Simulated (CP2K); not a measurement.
# MNDO run of CH5BO2 (SMILES BC(O)O)

Aim: the energy difference between two shapes of CH5BO2 at MNDO, from 2 runs. 

Program for the calculation: CP2K 2026.2.

1 further run of the same task is left out (it didn't finish).

**1. The system as given**

CH5BO2 has 9 atoms, charge 0, and is taken as a singlet. As SMILES, `BC(O)O`. Geometry: relaxed at GFN2-xTB. This is one conformer, not always the lowest.

Bond lengths: B1–C2 1.587 Å, C2–O3 1.407 Å, C2–O4 1.407 Å, B1–H5 1.163 Å, B1–H6 1.162 Å, C2–H7 1.124 Å, O3–H8 0.967 Å, O4–H9 0.967 Å. Some angles: B1–C2–O3 113.6°, B1–C2–O4 113.6°, O3–C2–O4 111.7°, B1–C2–H7 101.1°, O3–C2–H7 108.1°, O4–C2–H7 108.0°, C2–B1–H5 118.2°, C2–B1–H6 118.3°, C2–O3–H8 110.4°, C2–O4–H9 110.3°.

**2. The energy at MNDO**

Input file qs.inp:

```
&GLOBAL
  PROJECT qs
  RUN_TYPE ENERGY
  PRINT_LEVEL MEDIUM
&END GLOBAL

&FORCE_EVAL
  METHOD QUICKSTEP
  &DFT
    &QS
      METHOD MNDO
      EPS_DEFAULT 1.0E-10
      &SE
        &COULOMB
          CUTOFF [angstrom] 50
          RC_RANGE [angstrom] 0
        &END COULOMB
        &EXCHANGE
          CUTOFF [angstrom] 50
          RC_RANGE [angstrom] 0
        &END EXCHANGE
      &END SE
    &END QS
    &POISSON
      PERIODIC NONE
      POISSON_SOLVER ANALYTIC
    &END POISSON
    &SCF
      SCF_GUESS ATOMIC
      EPS_SCF 1.0E-07
      MAX_SCF 30
      &OT
        MINIMIZER CG
        PRECONDITIONER FULL_ALL
      &END OT
      &OUTER_SCF
        EPS_SCF 1.0E-07
        MAX_SCF 10
      &END OUTER_SCF
    &END SCF
    &PRINT
      &MOMENTS
        PERIODIC F
        REFERENCE COM
        MAX_MOMENT 1
      &END MOMENTS
      &MO_CUBES
        NLUMO 3
        NHOMO -1
        WRITE_CUBE F
      &END MO_CUBES
      &HIRSHFELD OFF
      &END HIRSHFELD
    &END PRINT
  &END DFT
  &SUBSYS
    &CELL
      ABC 14.3 16.1 15.7
      PERIODIC NONE
    &END CELL
    &COORD
      B      0.643960     0.991120    -0.797230
      C     -0.158400    -0.090170     0.042020
      O      0.275470    -1.410060    -0.180330
      O     -0.234910     0.207390     1.415540
      H      1.104740     0.667010    -1.814600
      H      0.670710     2.084910    -0.404720
      H     -1.188650     0.016790    -0.394960
      H     -0.308640    -2.036430     0.268040
      H     -0.804290    -0.430560     1.866240
    &END COORD
    &TOPOLOGY
      &CENTER_COORDINATES
      &END CENTER_COORDINATES
    &END TOPOLOGY
  &END SUBSYS
&END FORCE_EVAL
```

The run is started by

```console
$ OMP_NUM_THREADS=1 cp2k.psmp -i qs.inp -o qs.out
```

What it wrote:

```text
CP2K| version string:                                       CP2K version 2026.2
[...]
 GLOBAL| Method name                                                        CP2K
[...]
 GLOBAL| Run type                                                         ENERGY
[...]
                             - Atoms:                                          9
[...]
                             - Spherical basis functions:                     21
[...]
 Number of electrons:                                                         24
[...]
     1 OT CG       0.15E+00    0.0     0.38028161       -28.6957191256 -2.87E+01
[...]
     4 OT CG       0.38E+00    0.0     0.00000008       -33.5761243765 -7.90E-12
  *** SCF run converged in     4 steps ***
  Core-core repulsion energy [eV]:                           1559.12718081196954
  Core Hamiltonian energy [eV]:                             -1473.92158901644848
  Two-electron integral energy [eV]:                        -1997.71680123727629
  Electronic energy [eV]:                                   -2472.77998963508662
  Total energy [eV]:                                         -913.65280882311697
  Atomic reference energy [eV]:                               909.84217452528878
  Heat of formation [kcal/mol]:                               -87.87532145728488
[...]
 SE_DIPOLE| Moment [Debye]          1.96829534       0.67573811      -0.03452023
 SE_DIPOLE| Derivative [a.u.]       0.00000000       0.00000000       0.00000000
 *** WARNING in qs_scf_post_se.F:140 :: Printing of MO cube files not ***
 *** implemented for Semi-Empirical method.                           ***
 ENERGY| Total FORCE_EVAL ( QS ) energy [hartree]            -33.576124376452171
[...]
```

Run time: 0.44 s. Hardware: 1 thread of Arm Neoverse V2, shared host.

**3. The distorted shape at the same level**

Input file mol.inp:

```
&GLOBAL
  PROJECT_NAME mol
  RUN_TYPE ENERGY
  PRINT_LEVEL MEDIUM
&END GLOBAL
&FORCE_EVAL
  METHOD Quickstep
  &DFT
    &QS
      METHOD MNDO
      EPS_DEFAULT 1.0E-10
      &SE
        &COULOMB
          CUTOFF [angstrom] 50
          RC_RANGE [angstrom] 0
        &END COULOMB
        &EXCHANGE
          CUTOFF [angstrom] 50
          RC_RANGE [angstrom] 0
        &END EXCHANGE
      &END SE
    &END QS
    &POISSON
      PERIODIC NONE
      POISSON_SOLVER ANALYTIC
    &END POISSON
    &SCF
      SCF_GUESS ATOMIC
      EPS_SCF 1.0E-07
      MAX_SCF 30
      &OT
        MINIMIZER CG
        PRECONDITIONER FULL_ALL
      &END OT
      &OUTER_SCF
        EPS_SCF 1.0E-07
        MAX_SCF 10
      &END OUTER_SCF
    &END SCF
    &PRINT
      &MOMENTS
        PERIODIC F
        REFERENCE COM
        MAX_MOMENT 1
      &END MOMENTS
      &MO_CUBES
        NLUMO 3
        NHOMO -1
        WRITE_CUBE F
      &END MO_CUBES
      &HIRSHFELD OFF
      &END HIRSHFELD
    &END PRINT
  &END DFT
  &SUBSYS
    &CELL
      ABC 14.3 16.1 15.7
      PERIODIC NONE
    &END CELL
    &COORD
      B      0.623904     1.006002    -0.774239
      C     -0.167652    -0.073926     0.085010
      O      0.262721    -1.397891    -0.156305
      O     -0.237610     0.222654     1.431415
      H      1.100758     0.701066    -1.810109
      H      0.646762     2.087437    -0.428180
      H     -1.176838     0.013495    -0.386140
      H     -0.317501    -2.024929     0.294266
      H     -0.801463    -0.430567     1.892582
    &END COORD
    &TOPOLOGY
      &CENTER_COORDINATES
      &END CENTER_COORDINATES
    &END TOPOLOGY
  &END SUBSYS
&END FORCE_EVAL
```

The run is started by

```console
$ OMP_NUM_THREADS=1 cp2k.psmp -i mol.inp > mol.out 2>&1
```

What it wrote:

```text
CP2K| version string:                                       CP2K version 2026.2
[...]
 GLOBAL| Method name                                                        CP2K
[...]
 GLOBAL| Run type                                                         ENERGY
[...]
                             - Atoms:                                          9
[...]
                             - Spherical basis functions:                     21
[...]
 Number of electrons:                                                         24
[...]
     1 OT CG       0.15E+00    0.0     0.38069861       -28.6844621483 -2.87E+01
[...]
     4 OT CG       0.39E+00    0.0     0.00000008       -33.5739923242 -8.75E-12
  *** SCF run converged in     4 steps ***
  Core-core repulsion energy [eV]:                           1562.21506445576756
  Core Hamiltonian energy [eV]:                             -1473.74512923145448
  Two-electron integral energy [eV]:                        -2004.12945591304310
  Electronic energy [eV]:                                   -2475.80985718797592
  Total energy [eV]:                                         -913.59479273220859
  Atomic reference energy [eV]:                               909.84217452528878
  Heat of formation [kcal/mol]:                               -86.53743851187258
[...]
 SE_DIPOLE| Moment [Debye]          1.99768012       0.68594788      -0.21856424
 SE_DIPOLE| Derivative [a.u.]       0.00000000       0.00000000       0.00000000
 *** WARNING in qs_scf_post_se.F:140 :: Printing of MO cube files not ***
 *** implemented for Semi-Empirical method.                           ***
 ENERGY| Total FORCE_EVAL ( QS ) energy [hartree]            -33.573992324248792
[...]
```

Run time: 0.44 s. Hardware: 1 thread of Arm Neoverse V2, shared host.

**4. Summary of results**

Level: MNDO.

```
                              quantity           value
             first shape: total energy    -33.57612 Eh
            first shape: dipole moment          2.08 D
        first shape: heat of formation  -87.9 kcal/mol
         distorted shape: total energy    -33.57399 Eh
        distorted shape: dipole moment          2.12 D
    distorted shape: heat of formation  -86.5 kcal/mol
energy change with the atoms displaced        0.058 eV
```

With the atoms displaced the energy rises by 0.06 eV (5.6 kJ/mol). The first shape isn't relaxed at this level, so the change isn't measured from a minimum.
